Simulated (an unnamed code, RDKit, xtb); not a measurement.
# C3H9BO3Si: which of the isomers drawn lies lowest?, part 2 of 2

A sample of isomers of C3H9BO3Si is drawn. Aim: find which of them has the lowest free energy at 298.15 K, then its properties. The sample is small against all isomers, and the most stable one of this formula need not be in it.

xtb, the unnamed code and PySCF; isolated molecules. The steps go on from the part before.

## (10) c773c at MP2/def2-TZVPP

input.yaml

```yaml
basis:
  gaussian: {orbitals: def2-TZVPP}
crystal:
  periodic: [false, false, false]
  atoms:
    - {symbol: C, position_ang: [0.637818, 0.244567, 0.456487]}
    - {symbol: C, position_ang: [0.006443, 1.533510, -0.034789]}
    - {symbol: C, position_ang: [-1.432697, 1.277866, -0.438202]}
    - {symbol: B, position_ang: [-0.571276, -0.789254, -1.337497]}
    - {symbol: O, position_ang: [-0.694986, -1.806109, -2.232386]}
    - {symbol: O, position_ang: [0.489108, -0.794175, -0.484141]}
    - {symbol: O, position_ang: [-1.521089, 0.198317, -1.341619]}
    - {symbol: Si, position_ang: [-1.894097, -2.007589, -3.380651]}
    - {symbol: H, position_ang: [-1.577609, -3.267791, -4.107908]}
    - {symbol: H, position_ang: [-1.905051, -0.869177, -4.345581]}
    - {symbol: H, position_ang: [-3.235033, -2.130027, -2.737281]}
    - {symbol: H, position_ang: [1.714666, 0.378544, 0.643736]}
    - {symbol: H, position_ang: [0.178651, -0.063618, 1.414297]}
    - {symbol: H, position_ang: [0.571097, 1.911385, -0.904210]}
    - {symbol: H, position_ang: [0.053953, 2.306701, 0.747905]}
    - {symbol: H, position_ang: [-1.874166, 2.162623, -0.922850]}
    - {symbol: H, position_ang: [-2.046880, 1.054525, 0.453664]}
correlation: {method: mp2, frozen_orbitals: {H: 0, B: 1, O: 1, C: 1, Si: 5}}
```

Started as:

```sh
$ dft run input.yaml --threads 2 --pin off --max-ram 5220MiB --events-out events.jsonl --progress --plain --runs-dir runs
```

The log of the run:

```text
Warning: RAYON_NUM_THREADS=2 ignored (pool sized by the plan → 2); use --threads N
Functional definition: HF
  name "HF"
  exchange = exact_x
  correlation = 0
2321 factors; integrals over basis functions are off by at most 9.5e-4 eV
mean field evaluation 1: about -17882.5509 eV, gradient 5.3e1 eV
mean field evaluation 2: about -17883.0069 eV, gradient 5.3e1 eV
mean field evaluation 4: about -17889.0366 eV, gradient 5.4e0 eV
mean field evaluation 8: about -17889.1292 eV, gradient 3.1e-1 eV
mean field -17889.12951226 eV, -657.4133838880 hartree, gradient 2.3e-6 eV, S^2 0.000000; 0 other end points of the search recorded, 0 dependent functions left out
12 core orbitals not correlated: weight in the atoms' cores, before any rotation towards them, 1.000 or more for the frozen orbitals, at most 0.000 for the correlated occupied ones
reference -17889.12951226 eV, -657.4133838880 hartree; 23, 23 occupied and 350, 350 virtual orbitals, 2321 factors
second order -38.51398440 eV of doubles, -0.00000000 eV of singles
Total energy: -17927.64349666 eV, -658.8287467091 hartree
```

It took 21 s on 2 threads of Intel Xeon at 2.70GHz, shared host; peak memory 1.6 GiB.

## (11) c756b at CCSD(T)/def2-SVP

input.yaml

```yaml
crystal:
  periodic: [false, false, false]
  atoms:
    - symbol: C
      position_ang: [-0.909060, 0.365072, -0.492471]
    - symbol: C
      position_ang: [-1.362600, -1.074023, -0.334983]
    - symbol: C
      position_ang: [-2.160530, -1.482945, -1.555345]
    - symbol: B
      position_ang: [-3.105278, 0.719113, -1.420579]
    - symbol: O
      position_ang: [0.015690, 0.437772, -1.529139]
    - symbol: O
      position_ang: [-3.216081, -0.573031, -1.802854]
    - symbol: O
      position_ang: [-2.005113, 1.208306, -0.765061]
    - symbol: Si
      position_ang: [0.465607, 1.893142, -2.243746]
    - symbol: H
      position_ang: [0.742720, 2.916504, -1.191295]
    - symbol: H
      position_ang: [1.707033, 1.578014, -3.000694]
    - symbol: H
      position_ang: [-0.577817, 2.398502, -3.180781]
    - symbol: H
      position_ang: [-0.456083, 0.746364, 0.441053]
    - symbol: H
      position_ang: [-0.482535, -1.721178, -0.210311]
    - symbol: H
      position_ang: [-1.978687, -1.155938, 0.575021]
    - symbol: H
      position_ang: [-1.501672, -1.513362, -2.438975]
    - symbol: H
      position_ang: [-2.601515, -2.482775, -1.427907]
    - symbol: H
      position_ang: [-4.013054, 1.476525, -1.649654]
basis:
  gaussian:
    orbitals: def2-SVP
magnetization:
  spin_polarized: false
correlation:
  method: ccsd_t
  frozen_orbitals: {H: 0, B: 1, O: 1, C: 1, Si: 5}
```

Started as:

```sh
$ dft run input.yaml --threads 2 --pin off --max-ram 5220MiB --events-out events.jsonl --progress --plain --runs-dir runs
```

The log of the run, shortened:

```text
Warning: RAYON_NUM_THREADS=2 ignored (pool sized by the plan → 2); use --threads N
[... 2 set-up lines as earlier in the session ...]
[...]
1596 factors; integrals over basis functions are off by at most 1.2e-3 eV
[...]
mean field -17872.76441563 eV, -656.8119776794 hartree, gradient 1.1e-6 eV, S^2 0.000000; 0 other end points of the search recorded, 0 dependent functions left out
12 core orbitals not correlated: weight in the atoms' cores, before any rotation towards them, 1.000 or more for the frozen orbitals, at most 0.000 for the correlated occupied ones
reference -17872.76441563 eV, -656.8119776794 hartree; 23, 23 occupied and 126, 126 virtual orbitals, 1596 factors
second order -30.87472521 eV of doubles, -0.00000000 eV of singles
cycle   1  -31.71551050 eV  change   -8.4e-1 eV  update   1.3e-1
[...]
cycle   9  -32.76240826 eV  change   -1.9e-5 eV  update   2.0e-5
perturbative correction -0.93764304 eV, -0.0344577462 hartree
Total energy: -17906.46446693 eV, -658.0504317220 hartree
```

It took 70 s on 2 threads of Intel Xeon at 2.70GHz, shared host; peak memory 1.8 GiB.

## (12) Free energies and the winner

Energies in kcal/mol from c773c; G adds the thermal terms to the CCSD(T)/def2-SVP + MP2/def2-TZVPP - MP2/def2-SVP energy. The columns left of the relaxed level are at the tight-binding geometries.

| label | SMILES | spin | GFN2-xTB | HF/STO-3G | r2SCAN-D4/def2-SVP | PBE0-D3(BJ)/def2-SVP | HF/def2-SVP | MP2/def2-SVP | CCSD(T)/def2-SVP + MP2/def2-TZVPP - MP2/def2-SVP | G | share at equilibrium | T1 |
| --- | --- | --- | --- | --- | --- | --- | --- | --- | --- | --- | --- | --- |
| c773c | [SiH3]OB1OCCCO1 | singlet | 0.0 | 0.0 | 0.0 | 0.0 | 0.0 | 0.0 | 0.0 | 0.0 | 100.0 % | 0.012 |
| c756b | [SiH3]O[C@@H]1CCOBO1 | singlet | 20.3 | 41.7 | 38.9 | 37.5 | 40.7 | 38.5 | 37.7 | 38.1 | < 0.1 % | 0.013 |

Lowest found: c773c, `[SiH3]OB1OCCCO1`, a singlet. Some bond lengths: C1–C2 1.517 Å, C2–C3 1.516 Å, B4–O5 1.360 Å, C1–O6 1.409 Å, B4–O6 1.361 Å, C3–O7 1.410 Å, B4–O7 1.370 Å, O5–Si8 1.672 Å, Si8–H9 1.489 Å, Si8–H10 1.492 Å, Si8–H11 1.492 Å, C1–H12 1.101 Å, C1–H13 1.106 Å, C2–H14 1.103 Å, C2–H15 1.101 Å, C3–H16 1.101 Å. Some angles: C1–C2–C3 109.8°, C2–C1–O6 111.5°, C2–C3–O7 111.0°, B4–O5–Si8 127.4°, O5–B4–O6 118.7°, O5–B4–O7 118.3°, O6–B4–O7 123.0°, C1–O6–B4 119.9°, C3–O7–B4 120.4°, C1–C2–H14 109.5°.

```xyz
17

C     0.6378    0.2446    0.4565
C     0.0064    1.5335   -0.0348
C    -1.4327    1.2779   -0.4382
B    -0.5713   -0.7893   -1.3375
O    -0.6950   -1.8061   -2.2324
O     0.4891   -0.7942   -0.4841
O    -1.5211    0.1983   -1.3416
Si   -1.8941   -2.0076   -3.3807
H    -1.5776   -3.2678   -4.1079
H    -1.9051   -0.8692   -4.3456
H    -3.2350   -2.1300   -2.7373
H     1.7147    0.3785    0.6437
H     0.1787   -0.0636    1.4143
H     0.5711    1.9114   -0.9042
H     0.0540    2.3067    0.7479
H    -1.8742    2.1626   -0.9228
H    -2.0469    1.0545    0.4537
```

## (13) What came out

The summary covers parts 1 to 2.

| quantity | value |
| --- | --- |
| lowest structure found | [SiH3]OB1OCCCO1, singlet |
| next finalist | [SiH3]O[C@@H]1CCOBO1, singlet, 38.1 kcal/mol higher in G |
| share at equilibrium, among the finalists | 100.0 % |
| funnel | 47 starts, 34 minima at GFN2-xTB, 6 screening runs, 3 relaxed, 2 ranked |

In words: The search ends on `[SiH3]OB1OCCCO1`. The margin of 38.1 kcal/mol over the next finalist is beyond the usual error of the last level; it says nothing of structures that weren't ranked. GFN2-xTB, HF/STO-3G, r2SCAN-D4/def2-SVP, PBE0-D3(BJ)/def2-SVP, HF/def2-SVP and MP2/def2-SVP already put its bonding pattern lowest among the structures in one piece. One minimum inside the window was never screened. The search is not exhaustive (a finite list of starts, one conformer a finalist), so a lower isomer can't be ruled out. Only 12 drawn patterns were tried, so whole families of isomers are missing, and the result ranks this sample alone.
